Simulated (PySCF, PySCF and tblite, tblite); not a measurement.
# butyl formate (C₅H₁₀O₂): a path driven as rotation about a bond, and NMR exchange

Aim: the barrier and rate of rotation about a bond in butyl formate (C₅H₁₀O₂) (`CCCCOC=O`), and what it does to NMR lines.

Programs: PySCF 2.14.0 with density-fitted response routines of our own, and tblite 0.8.0. All values are computed, except where a source is named. Atoms count from 0 throughout.

## 1. The starting structure

17 atoms, charge 0, multiplicity 1; geometry from: force field or distance geometry start.

Bonds of the start (Å): C0–C1 1.51, C0–H7 1.10, C0–H8 1.10, C0–H9 1.10, C1–C2 1.55, C1–H10 1.09, C1–H11 1.09, C2–C3 1.52, C2–H12 1.10, C2–H13 1.09, C3–H14 1.10, C3–H15 1.09, C3–O4 1.42, C5–H16 1.10, C5–O6 1.22, O4–C5 1.36.

## 2. GFN2-xTB relaxation, start minimum

Job settings and geometry (Å):

```
{"job": {"xc": "GFN2-xTB", "basis": "xTB", "kind": "relax"}, "charge": 0, "multiplicity": 1}
C     -2.589300     0.139600     0.317100
C     -1.223800     0.036800    -0.323300
C     -0.153800    -0.377200     0.720500
C      1.222300    -0.516300     0.086700
O      1.656200     0.747600    -0.392000
C      2.873400     0.726100    -0.990600
O      3.605500    -0.241200    -1.126700
H     -2.600700     0.901800     1.115200
H     -3.332500     0.428900    -0.433900
H     -2.913600    -0.815200     0.754100
H     -0.959400     0.993600    -0.767500
H     -1.256000    -0.710700    -1.120200
H     -0.130400     0.389700     1.515300
H     -0.445500    -1.323300     1.182300
H      1.922800    -0.862500     0.863500
H      1.190100    -1.250200    -0.712200
H      3.127600     1.744700    -1.332700
```

Command:

```console
OMP_NUM_THREADS=1 python ens_run.py task.json out
```

One launch serves the whole session.

What it wrote:

```text
step      E/eV     max force
  0    -651.32476    2.234
  1    -651.39387    2.172
  2    -651.41681    0.761
  3    -651.42337    0.125
  4    -651.42491    0.083
  5    -651.42644    0.122
  6    -651.42712    0.073
  7    -651.42775    0.045
  8    -651.42811    0.050
  9    -651.42832    0.039
 10    -651.42849    0.031
 11    -651.42867    0.035
 12    -651.42886    0.041
 13    -651.42904    0.042
 14    -651.42922    0.045
 15    -651.42942    0.037
 16    -651.42961    0.039
 17    -651.42977    0.032
 18    -651.42988    0.022
 19    -651.42998    0.023
 20    -651.43007    0.028
 21    -651.43014    0.022
 22    -651.43020    0.020
 23    -651.43026    0.020
 24    -651.43032    0.023
 25    -651.43037    0.018
 26    -651.43040    0.011
 27    -651.43042    0.012
 28    -651.43045    0.014
 29    -651.43048    0.016
 30    -651.43050    0.014
 31    -651.43052    0.013
 32    -651.43054    0.013
 33    -651.43056    0.016
 34    -651.43060    0.018
 35    -651.43063    0.020
 36    -651.43068    0.018
 37    -651.43072    0.015
 38    -651.43075    0.012
 39    -651.43077    0.010
 40    -651.43078    0.010
 41    -651.43080    0.014
 42    -651.43083    0.016
 43    -651.43086    0.013
 44    -651.43089    0.014
 45    -651.43091    0.015
 46    -651.43095    0.016
 47    -651.43099    0.017
 48    -651.43104    0.017
 49    -651.43109    0.017
 50    -651.43113    0.020
 51    -651.43118    0.023
 52    -651.43123    0.019
 53    -651.43127    0.013
 54    -651.43131    0.014
 55    -651.43136    0.018
 56    -651.43141    0.021
 57    -651.43146    0.016
 58    -651.43150    0.016
 59    -651.43152    0.016
 60    -651.43155    0.014
 61    -651.43157    0.011
 62    -651.43158    0.007
 63    -651.43160    0.009
 64    -651.43161    0.011
 65    -651.43163    0.015
 66    -651.43165    0.010
 67    -651.43165    0.017
 68    -651.43166    0.007
 69    -651.43167    0.009
 70    -651.43168    0.010
 71    -651.43168    0.006
 72    -651.43168    0.003
 73    -651.43168    0.004
 74    -651.43169    0.006
 75    -651.43169    0.007
 76    -651.43169    0.006
 77    -651.43170    0.006
 78    -651.43170    0.008
 79    -651.43171    0.010
 80    -651.43172    0.012
 81    -651.43173    0.009
 82    -651.43174    0.008
 83    -651.43176    0.008
 84    -651.43178    0.009
 85    -651.43179    0.009
 86    -651.43180    0.006
 87    -651.43180    0.004
 88    -651.43181    0.004
 89    -651.43181    0.005
 90    -651.43181    0.007
 91    -651.43182    0.005
 92    -651.43182    0.005
 93    -651.43183    0.005
 94    -651.43183    0.007
 95    -651.43184    0.010
 96    -651.43185    0.009
 97    -651.43186    0.012
 98    -651.43188    0.013
 99    -651.43191    0.017
100    -651.43196    0.033
101    -651.43203    0.029
102    -651.43210    0.085
103    -651.43224    0.045
104    -651.43238    0.087
105    -651.43264    0.071
106    -651.43280    0.115
107    -651.43287    0.072
108    -651.43299    0.223
109    -651.43295    0.113
110    -651.43340    0.019
111    -651.43353    0.050
112    -651.43365    0.141
113    -651.43385    0.111
114    -651.43426    0.099
115    -651.43441    0.028
116    -651.43458    0.130
117    -651.43479    0.041
118    -651.43511    0.031
119    -651.43532    0.049
120    -651.43548    0.032
121    -651.43550    0.144
122    -651.43580    0.038
123    -651.43602    0.036
124    -651.43642    0.068
125    -651.43658    0.091
126    -651.43693    0.060
127    -651.43716    0.173
128    -651.43746    0.064
129    -651.43772    0.068
130    -651.43799    0.097
131    -651.43839    0.088
132    -651.43874    0.162
133    -651.43916    0.088
134    -651.43966    0.160
135    -651.44029    0.141
136    -651.44098    0.115
137    -651.44168    0.055
138    -651.43960    0.636
139    -651.44253    0.050
140    -651.44296    0.047
141    -651.44146    0.624
142    -651.44404    0.048
143    -651.44446    0.066
144    -651.44455    0.422
145    -651.44551    0.105
146    -651.44591    0.105
147    -651.44705    0.278
148    -651.44767    0.060
149    -651.44803    0.044
150    -651.44878    0.157
151    -651.44923    0.052
152    -651.44965    0.054
153    -651.44996    0.043
154    -651.45023    0.071
155    -651.45046    0.049
156    -651.45067    0.116
157    -651.45094    0.072
158    -651.45124    0.077
159    -651.45156    0.059
160    -651.45181    0.069
161    -651.45209    0.042
162    -651.45231    0.065
163    -651.45244    0.082
164    -651.45261    0.045
165    -651.45272    0.025
166    -651.45281    0.022
167    -651.45286    0.022
168    -651.45289    0.016
169    -651.45290    0.010
170    -651.45291    0.008
171    -651.45292    0.007
172    -651.45293    0.007
173    -651.45294    0.007
174    -651.45295    0.007
175    -651.45296    0.009
176    -651.45298    0.014
177    -651.45300    0.015
178    -651.45302    0.015
179    -651.45305    0.016
180    -651.45309    0.014
181    -651.45311    0.018
182    -651.45314    0.015
183    -651.45316    0.011
184    -651.45317    0.012
185    -651.45319    0.013
186    -651.45322    0.016
187    -651.45326    0.013
188    -651.45329    0.012
189    -651.45332    0.013
190    -651.45333    0.017
191    -651.45334    0.014
192    -651.45335    0.010
193    -651.45336    0.006
194    -651.45337    0.005
195    -651.45337    0.005
196    -651.45338    0.004
197    -651.45338    0.004
198    -651.45339    0.004
199    -651.45339    0.003
200    -651.45339    0.004
201    -651.45339    0.005
202    -651.45339    0.003
203    -651.45339    0.003
```

Hardware: 1 thread of Arm Neoverse V2, shared host.

Gain 0.129 eV; displacement 0.59 Å root mean square.

## 3. Relaxed scan, rotation

Job settings and geometry (Å):

```
{"job": {"xc": "GFN2-xTB", "basis": "xTB", "coordinate": [["t", [6, 5, 4, 3], 0.5], ["t", [16, 5, 4, 3], 0.5]], "kind": "drive"}, "charge": 0, "multiplicity": 1}
C     -2.407209     0.198973     0.060041
C     -0.943128     0.029242    -0.324817
C     -0.097587    -0.404866     0.871064
C      1.363611    -0.639334     0.498183
O      1.999696     0.590185     0.127223
C      2.273027     0.783865    -1.147480
O      2.076673     0.033206    -2.057010
H     -2.513479     0.951689     0.838210
H     -2.992963     0.510381    -0.801057
H     -2.815190    -0.738185     0.432429
H     -0.560437     0.974387    -0.716312
H     -0.856521    -0.716137    -1.118183
H     -0.145367     0.357843     1.650855
H     -0.492484    -1.336350     1.280932
H      1.923253    -1.021124     1.356050
H      1.440995    -1.340392    -0.338954
H      2.740113     1.778649    -1.255652
```

What it wrote:

```text
point  coordinate     E/eV
  0    103.000     -651.41496
  1    117.400     -651.30630
  2    132.100     -651.14570
  3    147.100     -650.95762
  4    162.600     -650.79569
  5    178.400     -650.71059
  6    194.300     -650.73757
  7    209.700     -650.83938
  8    224.800     -650.96786
  9    239.600     -651.08747
 10    254.200     -651.16639
 11    268.800     -651.20404
```

The highest point is number 5, 16.2 kcal/mol above the first.

## 4. Nudged elastic band, leg 1

The job, as its differences from that of step 3:

```diff
@@ -1,2 +1,2 @@
-{"job": {"xc": "GFN2-xTB", "basis": "xTB", "coordinate": [["t", [6, 5, 4, 3], 0.5], ["t", [16, 5, 4, 3], 0.5]], "kind": "drive"}, "charge": 0, "multiplicity": 1}
+{"job": {"xc": "GFN2-xTB", "basis": "xTB", "kind": "neb"}, "charge": 0, "multiplicity": 1}
 C     -2.407209     0.198973     0.060041
```

What it wrote:

```text
image   E - E0 / eV
  0       0.0000
  1       0.1786
  2       0.7444
  3       0.4569
  4       0.2541
  5       0.2239
  6       0.1974
```

The highest point is number 2, 17.2 kcal/mol above the first.

## 5. Saddle search, leg 1

Job settings and geometry (Å):

```
{"job": {"xc": "GFN2-xTB", "basis": "xTB", "kind": "saddle"}, "charge": 0, "multiplicity": 1}
C     -2.521189     0.091421     0.173726
C     -1.073727    -0.057366    -0.274552
C     -0.142115    -0.358806     0.898085
C      1.312167    -0.465693     0.453793
O      1.764539     0.803119    -0.040643
C      2.549904     0.799507    -1.136735
O      2.156479     0.891638    -2.253970
H     -2.613580     0.884459     0.912552
H     -3.155995     0.337677    -0.673901
H     -2.884558    -0.833484     0.617329
H     -0.742335     0.864416    -0.754622
H     -1.000269    -0.862204    -1.009693
H     -0.225709     0.431660     1.645061
H     -0.419755    -1.305655     1.365826
H      1.955548    -0.744169     1.298975
H      1.407292    -1.223646    -0.331256
H      3.633304     0.747127    -0.889976
```

What it wrote:

```text
step      E/eV     max force
  0    -650.70903   0.0370
  1    -650.71240   0.1825
  2    -650.71046   0.0410
  3    -650.71196   0.0339
  4    -650.71377   0.1321
  5    -650.71261   0.0242
  6    -650.71372   0.0257
  7    -650.71483   0.0545
  8    -650.71417   0.0160
  9    -650.71480   0.0206
 10    -650.71540   0.0251
 11    -650.71603   0.0196
 12    -650.71696   0.0309
 13    -650.71787   0.0396
 14    -650.71881   0.0396
 15    -650.71978   0.0359
 16    -650.72115   0.0397
 17    -650.72253   0.0635
 18    -650.72380   0.0740
 19    -650.72501   0.0717
 20    -650.72659   0.1017
 21    -650.72817   0.1009
 22    -650.73010   0.2029
 23    -650.72913   0.0696
 24    -650.73033   0.0850
 25    -650.73145   0.0965
 26    -650.73278   0.0773
 27    -650.73432   0.1340
 28    -650.73346   0.0473
 29    -650.73430   0.0549
 30    -650.73504   0.0627
 31    -650.73579   0.0476
 32    -650.73663   0.0839
 33    -650.73736   0.0851
 34    -650.73802   0.0313
 35    -650.73797   0.2197
 36    -650.73824   0.0263
 37    -650.73838   0.0297
 38    -650.73840   0.0017
lowest wavenumbers (cm-1): -296.7 41.3 73.9 103.0 191.8 232.7
```

Point group C1; 1 imaginary mode, 297i cm⁻¹, carried by H16, O6, O4, C5. It was not shown to link both ends.

## 6. Saddle search, leg 1

Job settings and geometry (Å):

```
{"job": {"xc": "GFN2-xTB", "basis": "xTB", "kind": "saddle"}, "charge": 0, "multiplicity": 1}
C     -2.509137     0.098745     0.166488
C     -1.058222    -0.052557    -0.268904
C     -0.139757    -0.374715     0.907922
C      1.316140    -0.469172     0.467022
O      1.742431     0.800572    -0.047352
C      2.517675     0.798585    -1.151086
O      2.109114     0.834908    -2.266484
H     -2.602587     0.885412     0.911815
H     -3.135288     0.356443    -0.684222
H     -2.880106    -0.828741     0.597869
H     -0.716549     0.874433    -0.730825
H     -0.980131    -0.844682    -1.016885
H     -0.229663     0.404838     1.665216
H     -0.421107    -1.328205     1.359177
H      1.965542    -0.731535     1.311859
H      1.418379    -1.232607    -0.311315
H      3.603266     0.808279    -0.910296
```

What it wrote:

```text
step      E/eV     max force
  0    -650.71059   0.1442
  1    -650.71104   0.1624
  2    -650.71315   0.2887
  3    -650.71198   0.0701
  4    -650.71386   0.0841
  5    -650.71586   0.1350
  6    -650.71794   0.1087
  7    -650.72072   0.2369
  8    -650.71912   0.0609
  9    -650.72085   0.0852
 10    -650.72277   0.0958
 11    -650.72424   0.0840
 12    -650.72639   0.1626
 13    -650.72502   0.0548
 14    -650.72639   0.0621
 15    -650.72790   0.0618
 16    -650.72935   0.0764
 17    -650.73071   0.1296
 18    -650.73261   0.1513
 19    -650.73439   0.0840
 20    -650.73519   0.3148
 21    -650.73518   0.0668
 22    -650.73606   0.0935
 23    -650.73682   0.0985
 24    -650.73747   0.0814
 25    -650.73797   0.1265
 26    -650.73833   0.0344
 27    -650.73838   0.0265
 28    -650.73840   0.0071
 29    -650.73840   0.0030
lowest wavenumbers (cm-1): -296.6 41.6 73.2 102.9 191.6 232.1
```

Hardware: 1 thread of Arm Neoverse V2, shared host.

Point group C1; 1 imaginary mode, 297i cm⁻¹, carried by H16, O6, O4, C5. It was not shown to link both ends.

## 7. Shieldings, start: PBE0/pcSseg-1

Job settings and geometry (Å):

```
{"job": {"kind": "nmr", "xc": "PBE0", "basis": "pcSseg-1", "pop": false}, "charge": 0, "multiplicity": 1}
C     -2.407209     0.198973     0.060041
C     -0.943128     0.029242    -0.324817
C     -0.097587    -0.404866     0.871064
C      1.363611    -0.639334     0.498183
O      1.999696     0.590185     0.127223
C      2.273027     0.783865    -1.147480
O      2.076673     0.033206    -2.057010
H     -2.513479     0.951689     0.838210
H     -2.992963     0.510381    -0.801057
H     -2.815190    -0.738185     0.432429
H     -0.560437     0.974387    -0.716312
H     -0.856521    -0.716137    -1.118183
H     -0.145367     0.357843     1.650855
H     -0.492484    -1.336350     1.280932
H      1.923253    -1.021124     1.356050
H      1.440995    -1.340392    -0.338954
H      2.740113     1.778649    -1.255652
```

What it wrote:

```text
coarse grid: 13808 points
cycle   1  E = -346.3574185016  dE =  9.092e-01  |g| = 8.753e-01  |ddm| = 3.458e+00
cycle   2  E = -346.0537862260  dE =  3.036e-01  |g| = 1.547e+00  |ddm| = 1.454e+00
cycle   3  E = -346.4918611889  dE = -4.381e-01  |g| = 2.742e-01  |ddm| = 1.044e+00
cycle   4  E = -346.5053346202  dE = -1.347e-02  |g| = 8.047e-02  |ddm| = 2.083e-01
cycle   5  E = -346.5063522315  dE = -1.018e-03  |g| = 2.007e-02  |ddm| = 4.565e-02
cycle   6  E = -346.5064357698  dE = -8.354e-05  |g| = 5.325e-03  |ddm| = 1.613e-02
cycle   7  E = -346.5064418721  dE = -6.102e-06  |g| = 1.046e-03  |ddm| = 4.397e-03
final grid: 132176 points
cycle   8  E = -346.5709975648  dE = -2.932e-05  |g| = 1.387e-02  |ddm| = 2.682e-02
cycle   9  E = -346.5709570776  dE =  4.049e-05  |g| = 2.039e-02  |ddm| = 2.027e-02
cycle  10  E = -346.5710342019  dE = -7.712e-05  |g| = 2.656e-03  |ddm| = 1.200e-02
cycle  11  E = -346.5710355148  dE = -1.313e-06  |g| = 4.305e-04  |ddm| = 1.657e-03
cycle  12  E = -346.5710355426  dE = -2.786e-08  |g| = 1.811e-04  |ddm| = 3.676e-04
cycle  13  E = -346.5710355493  dE = -6.649e-09  |g| = 2.294e-05  |ddm| = 1.350e-04
cycle  14  E = -346.5710355494  dE = -1.039e-10  |g| = 7.696e-06  |ddm| = 2.472e-05
converged SCF energy = -346.5710355494

GIAO shielding tensors (ppm)
atom      isotropic    diamagn.    paramagn.     s11        s22        s33       span
  0 C      170.113     246.082     -75.969    159.478    163.113    187.749     28.272
  1 C      162.099     249.777     -87.678    148.265    168.087    169.944     21.680
  2 C      149.402     250.461    -101.059    134.288    147.655    166.264     31.976
  3 C      122.873     248.594    -125.721     81.696    131.757    155.166     73.470
  4 O      119.852     399.924    -280.072    -52.108    178.937    232.728    284.836
  5 C       21.037     246.280    -225.243    -83.008     69.241     76.877    159.885
  6 O      -95.105     402.543    -497.648   -386.814   -206.729    308.228    695.042
  7 H       30.843      29.769       1.074     26.594     28.932     37.001     10.407
  8 H       30.380      28.682       1.698     25.628     27.775     37.738     12.110
  9 H       30.803      29.518       1.285     26.654     28.856     36.898     10.244
 10 H       30.307      34.397      -4.089     24.821     31.568     34.533      9.711
 11 H       30.405      33.538      -3.133     25.073     30.619     35.523     10.450
 12 H       30.037      32.839      -2.802     25.949     29.619     34.543      8.594
 13 H       30.437      32.800      -2.363     26.255     29.595     35.461      9.206
 14 H       27.891      29.785      -1.893     22.431     27.456     33.787     11.356
 15 H       26.189      32.324      -6.134     22.707     27.017     28.845      6.138
 16 H       23.517      26.151      -2.634     19.204     23.511     27.835      8.630
```

It took 16 s on 1 thread of Arm Neoverse V2, shared host; peak memory 0.96 GiB.

Key values: HOMO -8.20 eV, LUMO 0.29 eV; dipole 2.06 D.

## 8. Shieldings, saddle of leg 1: PBE0/pcSseg-1

Job settings and geometry (Å):

```
{"job": {"kind": "nmr", "xc": "PBE0", "basis": "pcSseg-1", "pop": false}, "charge": 0, "multiplicity": 1}
C     -2.600200     0.079401     0.340169
C     -1.220531    -0.096957    -0.280502
C     -0.151043    -0.332228     0.783701
C      1.237516    -0.472410     0.175912
O      1.606692     0.782122    -0.402591
C      2.816668     0.820541    -1.000361
O      3.011698     0.608723    -2.152668
H     -2.610635     0.934270     1.012488
H     -3.346756     0.242476    -0.432933
H     -2.881085    -0.805703     0.907374
H     -0.955473     0.794007    -0.850748
H     -1.235883    -0.944386    -0.969366
H     -0.142053     0.505440     1.482577
H     -0.371585    -1.244421     1.341708
H      1.972877    -0.742249     0.947892
H      1.241958    -1.245940    -0.602977
H      3.627835     1.117315    -0.299677
```

What it wrote:

```text
coarse grid: 13808 points
cycle   1  E = -346.3222702722  dE =  9.007e-01  |g| = 9.160e-01  |ddm| = 3.456e+00
cycle   2  E = -345.9697402759  dE =  3.525e-01  |g| = 1.652e+00  |ddm| = 1.583e+00
cycle   3  E = -346.4760409514  dE = -5.063e-01  |g| = 2.369e-01  |ddm| = 1.097e+00
cycle   4  E = -346.4859414786  dE = -9.901e-03  |g| = 8.585e-02  |ddm| = 2.064e-01
cycle   5  E = -346.4871306156  dE = -1.189e-03  |g| = 1.923e-02  |ddm| = 5.378e-02
cycle   6  E = -346.4872053245  dE = -7.471e-05  |g| = 5.388e-03  |ddm| = 1.531e-02
cycle   7  E = -346.4872113972  dE = -6.073e-06  |g| = 1.146e-03  |ddm| = 4.275e-03
final grid: 132176 points
cycle   8  E = -346.5504768813  dE = -2.972e-05  |g| = 1.413e-02  |ddm| = 2.579e-02
cycle   9  E = -346.5504241622  dE =  5.272e-05  |g| = 2.207e-02  |ddm| = 2.099e-02
cycle  10  E = -346.5505143635  dE = -9.020e-05  |g| = 3.308e-03  |ddm| = 1.297e-02
cycle  11  E = -346.5505164375  dE = -2.074e-06  |g| = 3.656e-04  |ddm| = 2.025e-03
cycle  12  E = -346.5505164573  dE = -1.978e-08  |g| = 1.664e-04  |ddm| = 3.861e-04
cycle  13  E = -346.5505164628  dE = -5.522e-09  |g| = 2.558e-05  |ddm| = 1.316e-04
cycle  14  E = -346.5505164630  dE = -1.338e-10  |g| = 7.984e-06  |ddm| = 2.625e-05
converged SCF energy = -346.5505164630

GIAO shielding tensors (ppm)
atom      isotropic    diamagn.    paramagn.     s11        s22        s33       span
  0 C      170.167     245.600     -75.433    159.597    163.476    187.429     27.833
  1 C      162.095     248.543     -86.447    146.199    169.177    170.910     24.711
  2 C      149.681     249.901    -100.220    137.710    146.466    164.866     27.156
  3 C      115.891     246.931    -131.039     88.821    107.956    150.896     62.075
  4 O      162.885     404.646    -241.761     50.994    155.351    282.310    231.317
  5 C       13.751     242.166    -228.415    -94.271     64.878     70.647    164.917
  6 O     -218.489     396.575    -615.064   -586.996   -343.900    275.429    862.425
  7 H       30.781      29.399       1.382     26.564     28.966     36.813     10.249
  8 H       30.341      28.015       2.326     25.674     27.678     37.672     11.998
  9 H       30.774      28.994       1.780     26.721     28.808     36.793     10.072
 10 H       29.658      32.875      -3.217     24.079     30.595     34.300     10.220
 11 H       30.495      32.592      -2.097     25.598     30.004     35.883     10.285
 12 H       29.985      32.725      -2.740     25.889     29.633     34.434      8.545
 13 H       30.300      32.290      -1.990     25.991     29.531     35.378      9.387
 14 H       27.416      30.697      -3.281     22.943     27.426     31.880      8.937
 15 H       28.014      32.485      -4.471     24.231     27.982     31.829      7.598
 16 H       23.012      24.816      -1.804     18.764     23.110     27.161      8.397
```

It took 16 s on 1 thread of Arm Neoverse V2, shared host; peak memory 0.77 GiB.

Key values: HOMO -8.29 eV, LUMO -0.53 eV; dipole 2.93 D.

(Part 1 of 2 ends here.)
